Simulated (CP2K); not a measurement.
**A workflow on GaHCl2 (SMILES [Cl][GaH][Cl])**

Wanted: energy and gradient (GFN2-xTB), then energy and gradient, then energy and gradient, then energy and forces, then energy and forces, then energy and forces of GaHCl2. 

Program for the calculation: CP2K 2026.2.

4 further runs of the same task are left out: 2 that didn't finish, 2 set aside as unsound or not needed.

**1. Starting point**

GaHCl2 has 4 atoms, charge 0, and is taken as a singlet. As SMILES, `[Cl][GaH][Cl]`. One bond was lengthened or shortened from a relaxed shape.

Bond lengths: Cl1–Ga2 2.128 Å, Ga2–Cl3 2.128 Å, Ga2–H4 1.390 Å. Angles: Cl1–Ga2–Cl3 115.1°, Cl1–Ga2–H4 122.4°, Cl3–Ga2–H4 122.4°.

**2. Energy and gradient at GFN2-xTB (run 1)**

run.inp reads:

```
&FORCE_EVAL
   METHOD QS
   &DFT
      CHARGE 0
      MULTIPLICITY 1
      &QS
         METHOD XTB
         EPS_DEFAULT 1.0E-10
         &XTB
            GFN_TYPE TBLITE
            &TBLITE
               METHOD GFN2
            &END TBLITE
            CHECK_ATOMIC_CHARGES F
         &END XTB
      &END QS
      &POISSON
         PERIODIC NONE
         POISSON_SOLVER ANALYTIC
      &END POISSON
      &SCF
         SCF_GUESS ATOMIC
         EPS_SCF 1.0E-06
         MAX_SCF 150
         ADDED_MOS 2
         &DIAGONALIZATION
            ALGORITHM STANDARD
         &END DIAGONALIZATION
         &MIXING
            METHOD DIRECT_P_MIXING
            ALPHA 0.4
         &END MIXING
         &SMEAR ON
            METHOD FERMI_DIRAC
            ELECTRONIC_TEMPERATURE [K] 300
         &END SMEAR
      &END SCF
      &PRINT
         &MOMENTS
            PERIODIC F
            REFERENCE COM
            MAX_MOMENT 1
         &END MOMENTS
         &MO ON
            ENERGIES T
            OCCUPATION_NUMBERS T
            NDIGITS 6
            &EACH
               QS_SCF 0
            &END EACH
            ADD_LAST NUMERIC
         &END MO
         &HIRSHFELD OFF
         &END HIRSHFELD
      &END PRINT
   &END DFT
   &SUBSYS
      &CELL
         ABC [angstrom] 13 12.9 11.4
         PERIODIC NONE
      &END CELL
      &COORD
         Cl    -1.865422     0.033862    -0.583784
         Ga     0.179978     0.276962    -0.049784
         Cl     1.106678    -1.446838     0.785416
         H      0.861300     1.474900    -0.233300
      &END COORD
      &TOPOLOGY
         &CENTER_COORDINATES
         &END CENTER_COORDINATES
      &END TOPOLOGY
   &END SUBSYS
   &PRINT
      &FORCES ON
      &END FORCES
   &END PRINT
&END FORCE_EVAL

&GLOBAL
   PROJECT run
   RUN_TYPE ENERGY_FORCE
   PRINT_LEVEL MEDIUM
&END GLOBAL
```

The run is started by

```
$ OMP_NUM_THREADS=1 cp2k.psmp -i run.inp -o run.out
```

The log of the run:

```text
CP2K| version string:                                       CP2K version 2026.2
[...]
 GLOBAL| Method name                                                        CP2K
[...]
 GLOBAL| Run type                                                   ENERGY_FORCE
[...]
                             - Atoms:                                          4
[...]
                             - Spherical basis functions:                     28
[...]
 Number of electrons:                                                         18
[...]
  *** SCF run converged in    14 steps ***
[...]
  Fermi energy:                                                -0.29864441105069
[...]
 TB_DIPOLE| Moment [Debye]          0.62075739       1.09119148      -0.16708052
 TB_DIPOLE| Derivative [a.u.]       0.00000000       0.00000000       0.00000000
[...]
 ENERGY| Total FORCE_EVAL ( QS ) energy [hartree]            -10.922660083460270
 FORCES| Atomic forces [hartree/bohr]
 FORCES|   Atom     x               y               z               |f|
 FORCES|      1  9.40214265E-03  1.73870872E-03  2.25410546E-03   9.82366459E-03
 FORCES|      2 -3.27377363E-02 -5.75548310E-02  8.81383917E-03   6.67982164E-02
 FORCES|      3 -3.70746390E-03  8.26795551E-03 -3.78465184E-03   9.81977425E-03
 FORCES|      4  2.70430576E-02  4.75481668E-02 -7.28329279E-03   5.51833442E-02
 FORCES| Sum    -5.55111512E-17 -2.08166817E-17  6.07153217E-18
 FORCES| Total atomic force                                       5.95960204E-17
[...]
```

Wall time 0.45 s (1 thread of Arm Neoverse N1, shared host); peak memory 0.14 GiB.

**3. Energy and gradient at GFN2-xTB (run 2)**

qs.inp reads:

```
&GLOBAL
  PROJECT qs
  RUN_TYPE ENERGY_FORCE
  PRINT_LEVEL MEDIUM
&END GLOBAL
&FORCE_EVAL
  METHOD Quickstep
  &DFT
    # Quickstep
    &QS
      METHOD XTB
      EPS_DEFAULT 1.0E-10
      &XTB
        GFN_TYPE TBLITE
        &TBLITE
          METHOD GFN2
        &END TBLITE
        CHECK_ATOMIC_CHARGES F
      &END XTB
    &END QS
    &POISSON
      PERIODIC NONE
      POISSON_SOLVER ANALYTIC
    &END POISSON
    # self-consistent field
    &SCF
      SCF_GUESS ATOMIC
      EPS_SCF 1.0E-06
      MAX_SCF 150
      ADDED_MOS 2
      &DIAGONALIZATION
        ALGORITHM STANDARD
      &END DIAGONALIZATION
      &MIXING
        METHOD DIRECT_P_MIXING
        ALPHA 0.4
      &END MIXING
      &SMEAR ON
        METHOD FERMI_DIRAC
        ELECTRONIC_TEMPERATURE [K] 300
      &END SMEAR
    &END SCF
    # extra output
    &PRINT
      &MOMENTS
        PERIODIC F
        REFERENCE COM
        MAX_MOMENT 1
      &END MOMENTS
      &MO ON
        ENERGIES T
        OCCUPATION_NUMBERS T
        NDIGITS 6
        &EACH
          QS_SCF 0
        &END EACH
        ADD_LAST NUMERIC
      &END MO
      &HIRSHFELD OFF
      &END HIRSHFELD
    &END PRINT
  &END DFT
  # atoms, cell and kinds
  &SUBSYS
    # box in angstrom
    &CELL
      ABC 13 13 11.4
      PERIODIC NONE
    &END CELL
    &COORD
      Cl    -1.903254    -0.032657    -0.573594
      Ga     0.142146     0.210443    -0.039594
      Cl     1.068846    -1.513357     0.795606
      H      0.861300     1.474900    -0.233300
    &END COORD
    &TOPOLOGY
      &CENTER_COORDINATES
      &END CENTER_COORDINATES
    &END TOPOLOGY
  &END SUBSYS
  &PRINT
    &FORCES ON
    &END FORCES
  &END PRINT
&END FORCE_EVAL
```

The run is started by

```
$ OMP_NUM_THREADS=1 cp2k.psmp -i qs.inp > qs.out 2>&1
```

The log of the run:

```text
CP2K| version string:                                       CP2K version 2026.2
[...]
 GLOBAL| Method name                                                        CP2K
[...]
 GLOBAL| Run type                                                   ENERGY_FORCE
[...]
                             - Atoms:                                          4
[...]
                             - Spherical basis functions:                     28
[...]
 Number of electrons:                                                         18
[...]
  *** SCF run converged in    15 steps ***
[...]
  Fermi energy:                                                -0.30597651895199
[...]
 TB_DIPOLE| Moment [Debye]          0.57173586       1.00500247      -0.15387984
 TB_DIPOLE| Derivative [a.u.]       0.00000000       0.00000000       0.00000000
[...]
 ENERGY| Total FORCE_EVAL ( QS ) energy [hartree]            -10.928035388009855
 FORCES| Atomic forces [hartree/bohr]
 FORCES|   Atom     x               y               z               |f|
 FORCES|      1  9.60284453E-03  1.96224573E-03  2.24189468E-03   1.00544081E-02
 FORCES|      2 -1.64804098E-02 -2.89703163E-02  4.43493761E-03   3.36236792E-02
 FORCES|      3 -3.62140326E-03  8.54862581E-03 -3.84968220E-03   1.00505531E-02
 FORCES|      4  1.04989685E-02  1.84594447E-02 -2.82715009E-03   2.14236369E-02
 FORCES| Sum     1.38777878E-17  2.42861287E-17 -2.60208521E-17
 FORCES| Total atomic force                                       3.82033217E-17
[...]
```

Wall time 0.44 s (1 thread of Arm Neoverse N1, shared host); peak memory 0.14 GiB.

**4. Energy and gradient at GFN2-xTB (run 3)**

gas.inp reads:

```
&GLOBAL
    PROJECT gas
    RUN_TYPE ENERGY_FORCE
    PRINT_LEVEL MEDIUM
&END GLOBAL
&FORCE_EVAL
    METHOD QUICKSTEP
    &DFT
        &QS
            METHOD XTB
            EPS_DEFAULT 1.0E-10
            &XTB
                GFN_TYPE TBLITE
                &TBLITE
                    METHOD GFN2
                &END TBLITE
                CHECK_ATOMIC_CHARGES F
            &END XTB
        &END QS
        &POISSON
            PERIODIC NONE
            POISSON_SOLVER ANALYTIC
        &END POISSON
        &SCF
            SCF_GUESS ATOMIC
            EPS_SCF 1.0E-06
            MAX_SCF 150
            ADDED_MOS 2
            &DIAGONALIZATION
                ALGORITHM STANDARD
            &END DIAGONALIZATION
            &MIXING
                METHOD DIRECT_P_MIXING
                ALPHA 0.4
            &END MIXING
            &SMEAR ON
                METHOD FERMI_DIRAC
                ELECTRONIC_TEMPERATURE [K] 300
            &END SMEAR
        &END SCF
        &PRINT
            &MOMENTS
                PERIODIC F
                REFERENCE COM
                MAX_MOMENT 1
            &END MOMENTS
            &MO ON
                ENERGIES T
                OCCUPATION_NUMBERS T
                NDIGITS 6
                &EACH
                    QS_SCF 0
                &END EACH
                ADD_LAST NUMERIC
            &END MO
            &HIRSHFELD OFF
            &END HIRSHFELD
        &END PRINT
    &END DFT
    &SUBSYS
        &CELL
            ABC 13 13.1 11.4
            PERIODIC NONE
        &END CELL
        &COORD
            Cl    -1.941086    -0.099176    -0.563404
            Ga     0.104314     0.143924    -0.029404
            Cl     1.031014    -1.579876     0.805796
            H      0.861300     1.474900    -0.233300
        &END COORD
        &TOPOLOGY
            &CENTER_COORDINATES
            &END CENTER_COORDINATES
        &END TOPOLOGY
    &END SUBSYS
    &PRINT
        &FORCES ON
        &END FORCES
    &END PRINT
&END FORCE_EVAL
```

The run is started by

```
$ OMP_NUM_THREADS=1 cp2k.psmp -i gas.inp > gas.out 2>&1
```

The log of the run:

```text
CP2K| version string:                                       CP2K version 2026.2
[...]
 GLOBAL| Method name                                                        CP2K
[...]
 GLOBAL| Run type                                                   ENERGY_FORCE
[...]
                             - Atoms:                                          4
[...]
                             - Spherical basis functions:                     28
[...]
 Number of electrons:                                                         18
[...]
  *** SCF run converged in    15 steps ***
[...]
  Fermi energy:                                                -0.31334138053657
[...]
 TB_DIPOLE| Moment [Debye]          0.52116222       0.91608500      -0.14026118
 TB_DIPOLE| Derivative [a.u.]       0.00000000       0.00000000       0.00000000
[...]
 ENERGY| Total FORCE_EVAL ( QS ) energy [hartree]            -10.929560201641490
 FORCES| Atomic forces [hartree/bohr]
 FORCES|   Atom     x               y               z               |f|
 FORCES|      1  9.67888275E-03  2.15563071E-03  2.20209787E-03   1.01575957E-02
 FORCES|      2 -6.75052246E-03 -1.18626889E-02  1.81422903E-03   1.37689639E-02
 FORCES|      3 -3.49245383E-03  8.71566535E-03 -3.86510847E-03   1.01537737E-02
 FORCES|      4  5.64093546E-04  9.91392812E-04 -1.51218440E-04   1.15062081E-03
 FORCES| Sum    -2.39608680E-17  6.72205347E-18  1.47722546E-17
 FORCES| Total atomic force                                       2.89400882E-17
[...]
```

Run time: 0.44 s. Hardware: 1 thread of Arm Neoverse N1, shared host; peak memory 0.14 GiB.

(Continued in part 2 of 2.)
